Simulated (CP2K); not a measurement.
# C2HCl3Si (Si(CCH)Cl3): AM1

Aim: the energy change on altering one bond length of C2HCl3Si (Si(CCH)Cl3) at AM1, from 2 runs. 

Program for the calculation: CP2K 2026.2.

2 further runs of the same task are left out: 1 that didn't finish, 1 set aside as unsound or not needed.

## (1) The system as given

C2HCl3Si: 7 atoms, total charge 0, spin state singlet. As SMILES, `C#C[Si](Cl)(Cl)Cl`. Geometry: relaxed at GFN2-xTB.

Bond lengths: Si1–C2 1.849 Å, C2–C3 1.202 Å, Si1–Cl5 2.018 Å, Si1–Cl6 2.017 Å, Si1–Cl7 2.018 Å, C3–H4 1.052 Å. Angles: Si1–C2–C3 179.5°, C2–Si1–Cl5 108.9°, C2–Si1–Cl6 108.8°, C2–Si1–Cl7 108.6°, Cl5–Si1–Cl6 110.3°, Cl5–Si1–Cl7 110.3°, Cl6–Si1–Cl7 110.0°, C2–C3–H4 179.6°.

## (2) A single-point energy at AM1

molecule.inp reads:

```
&GLOBAL
  PROJECT molecule
  RUN_TYPE ENERGY
  PRINT_LEVEL MEDIUM
&END GLOBAL

&FORCE_EVAL
  METHOD QUICKSTEP
  &DFT
    CHARGE 0
    MULTIPLICITY 1
    &QS
      METHOD AM1
      EPS_DEFAULT 1.0E-10
      &SE
        &COULOMB
          CUTOFF [angstrom] 50
          RC_RANGE [angstrom] 0
        &END COULOMB
        &EXCHANGE
          CUTOFF [angstrom] 50
          RC_RANGE [angstrom] 0
        &END EXCHANGE
      &END SE
    &END QS
    &POISSON
      PERIODIC NONE
      POISSON_SOLVER ANALYTIC
    &END POISSON
    &SCF
      SCF_GUESS ATOMIC
      EPS_SCF 1.0E-07
      MAX_SCF 100
      ADDED_MOS 2
      &DIAGONALIZATION
        ALGORITHM STANDARD
      &END DIAGONALIZATION
      &MIXING
        METHOD DIRECT_P_MIXING
        ALPHA 0.4
      &END MIXING
    &END SCF
    &PRINT
      &MOMENTS
        PERIODIC F
        REFERENCE COM
        MAX_MOMENT 1
      &END MOMENTS
      &MO ON
        ENERGIES T
        OCCUPATION_NUMBERS T
        NDIGITS 6
        &EACH
          QS_SCF 0
        &END EACH
        ADD_LAST NUMERIC
      &END MO
      &HIRSHFELD OFF
      &END HIRSHFELD
    &END PRINT
  &END DFT
  &SUBSYS
    &CELL
      ABC [angstrom] 18.9 19.3 20.8
      PERIODIC NONE
    &END CELL
    &COORD
      Si     8.976290     9.652225     8.674465
      C      8.975930     9.648975    10.523345
      C      8.970670     9.638635    11.725225
      H      8.970280     9.634475    12.777095
      Cl    10.885830     9.656325     8.022905
      Cl     8.014170    11.302935     8.027355
      Cl     8.020070     7.997065     8.028205
    &END COORD
  &END SUBSYS
&END FORCE_EVAL
```

Started as:

```console
$ OMP_NUM_THREADS=1 cp2k.psmp molecule.inp > molecule.out
```

Output, shortened:

```text
CP2K| version string:                                       CP2K version 2026.2
[...]
 GLOBAL| Method name                                                        CP2K
[...]
 GLOBAL| Run type                                                         ENERGY
[...]
                             - Atoms:                                          7
[...]
                             - Spherical basis functions:                     25
[...]
 Number of electrons:                                                         34
[...]
     1 P_Mix/Diag. 0.40E+00    0.0     0.95395499       -49.1759501332 -4.92E+01
[...]
    17 DIIS/Diag.  0.14E-06    0.0     0.00000009       -54.3172354402 -3.55E-13
  *** SCF run converged in    17 steps ***
  Core-core repulsion energy [eV]:                           2243.21830049669188
  Core Hamiltonian energy [eV]:                             -2425.16405860489249
  Two-electron integral energy [eV]:                        -2592.20277096438667
  Electronic energy [eV]:                                   -3721.26544408708560
  Total energy [eV]:                                        -1478.04714359039394
  Atomic reference energy [eV]:                              1474.17699948575273
  Heat of formation [kcal/mol]:                               -89.24765031249284
[...]
 SE_DIPOLE| Moment [Debye]         -0.01296612       0.00474843      -2.00442646
 SE_DIPOLE| Derivative [a.u.]       0.00000000       0.00000000       0.00000000
 ENERGY| Total FORCE_EVAL ( QS ) energy [hartree]            -54.317235440206176
[...]
```

Run time: 0.84 s. Hardware: 1 thread of Intel Xeon 6975P-C (Granite Rapids), shared host; peak memory 0.19 GiB.

## (3) The distorted shape at the same level

job.inp reads:

```
&FORCE_EVAL
    METHOD QS
    &DFT
        CHARGE 0
        MULTIPLICITY 1
        &QS
            METHOD AM1
            EPS_DEFAULT 1.0E-10
            &SE
                &COULOMB
                    CUTOFF [angstrom] 50
                    RC_RANGE [angstrom] 0
                &END COULOMB
                &EXCHANGE
                    CUTOFF [angstrom] 50
                    RC_RANGE [angstrom] 0
                &END EXCHANGE
            &END SE
        &END QS
        &POISSON
            PERIODIC NONE
            POISSON_SOLVER ANALYTIC
        &END POISSON
        # SCF settings
        &SCF
            SCF_GUESS ATOMIC
            EPS_SCF 1.0E-07
            MAX_SCF 40
            &OT ON
                MINIMIZER CG
                PRECONDITIONER FULL_SINGLE_INVERSE
            &END OT
            &OUTER_SCF
                EPS_SCF 1.0E-07
                MAX_SCF 10
            &END OUTER_SCF
        &END SCF
        # extra output
        &PRINT
            &MOMENTS
                PERIODIC F
                REFERENCE COM
                MAX_MOMENT 1
            &END MOMENTS
            &MO_CUBES
                NLUMO 3
                NHOMO -1
                WRITE_CUBE F
            &END MO_CUBES
            &HIRSHFELD OFF
            &END HIRSHFELD
        &END PRINT
    &END DFT
    &SUBSYS
        &CELL
            ABC [angstrom] 18.9 19.3 21.5
            PERIODIC NONE
        &END CELL
        &COORD
            Si     8.976290     9.652225     8.663900
            C      8.975930     9.648975    10.512780
            C      8.967514     9.632431    12.435790
            H      8.967124     9.628271    13.487660
            Cl    10.885830     9.656325     8.012340
            Cl     8.014170    11.302935     8.016790
            Cl     8.020070     7.997065     8.017640
        &END COORD
    &END SUBSYS
&END FORCE_EVAL
&GLOBAL
    PROJECT job
    RUN_TYPE ENERGY
    PRINT_LEVEL MEDIUM
&END GLOBAL
```

Started as:

```console
$ OMP_NUM_THREADS=1 cp2k.psmp -i job.inp -o job.out
```

Output, shortened:

```text
CP2K| version string:                                       CP2K version 2026.2
[...]
 GLOBAL| Method name                                                        CP2K
[...]
 GLOBAL| Run type                                                         ENERGY
[...]
                             - Atoms:                                          7
[...]
                             - Spherical basis functions:                     25
[...]
 Number of electrons:                                                         34
[...]
     1 OT CG       0.80E-01    0.0     0.30950586       -49.1839553019 -4.92E+01
[...]
    13 OT CG       0.38E+00    0.0     0.00000009       -53.9250000396 -9.02E-13
  *** SCF run converged in    13 steps ***
  Core-core repulsion energy [eV]:                           2137.54681611032038
  Core Hamiltonian energy [eV]:                             -2411.88172834499483
  Two-electron integral energy [eV]:                        -2386.07792661479471
  Electronic energy [eV]:                                   -3604.92069165239172
  Total energy [eV]:                                        -1467.37387554207180
  Atomic reference energy [eV]:                              1474.17699948575273
  Heat of formation [kcal/mol]:                               156.88377753946628
[...]
 SE_DIPOLE| Moment [Debye]         -0.07293308       0.17876198      -3.12611545
 SE_DIPOLE| Derivative [a.u.]       0.00000000       0.00000000       0.00000000
 *** WARNING in qs_scf_post_se.F:140 :: Printing of MO cube files not ***
 *** implemented for Semi-Empirical method.                           ***
 ENERGY| Total FORCE_EVAL ( QS ) energy [hartree]            -53.925000039589072
[...]
```

It took 2.5 s on 1 thread of Intel Xeon 6975P-C (Granite Rapids), shared host; peak memory 0.18 GiB.

## (4) What came out

At AM1:

| quantity | value |
| --- | --- |
| first shape: total energy | -54.31724 Eh |
| first shape: dipole moment | 2.00 D |
| first shape: HOMO energy | -12.07 eV |
| first shape: LUMO energy | -1.18 eV |
| first shape: HOMO–LUMO gap | 10.89 eV |
| first shape: heat of formation | -89.2 kcal/mol |
| distorted shape: total energy | -53.92500 Eh |
| distorted shape: dipole moment | 3.13 D |
| distorted shape: heat of formation | 156.9 kcal/mol |
| energy change with the C2–C3 bond stretched from 1.202 to 1.923 Å | 10.673 eV |

In words: With the C2–C3 bond stretched from 1.202 to 1.923 Å the energy rises by 10.67 eV (246 kcal/mol). The first shape isn't relaxed at this level, so the change isn't measured from a minimum. A restricted reference can't describe the breaking bond well at this length.
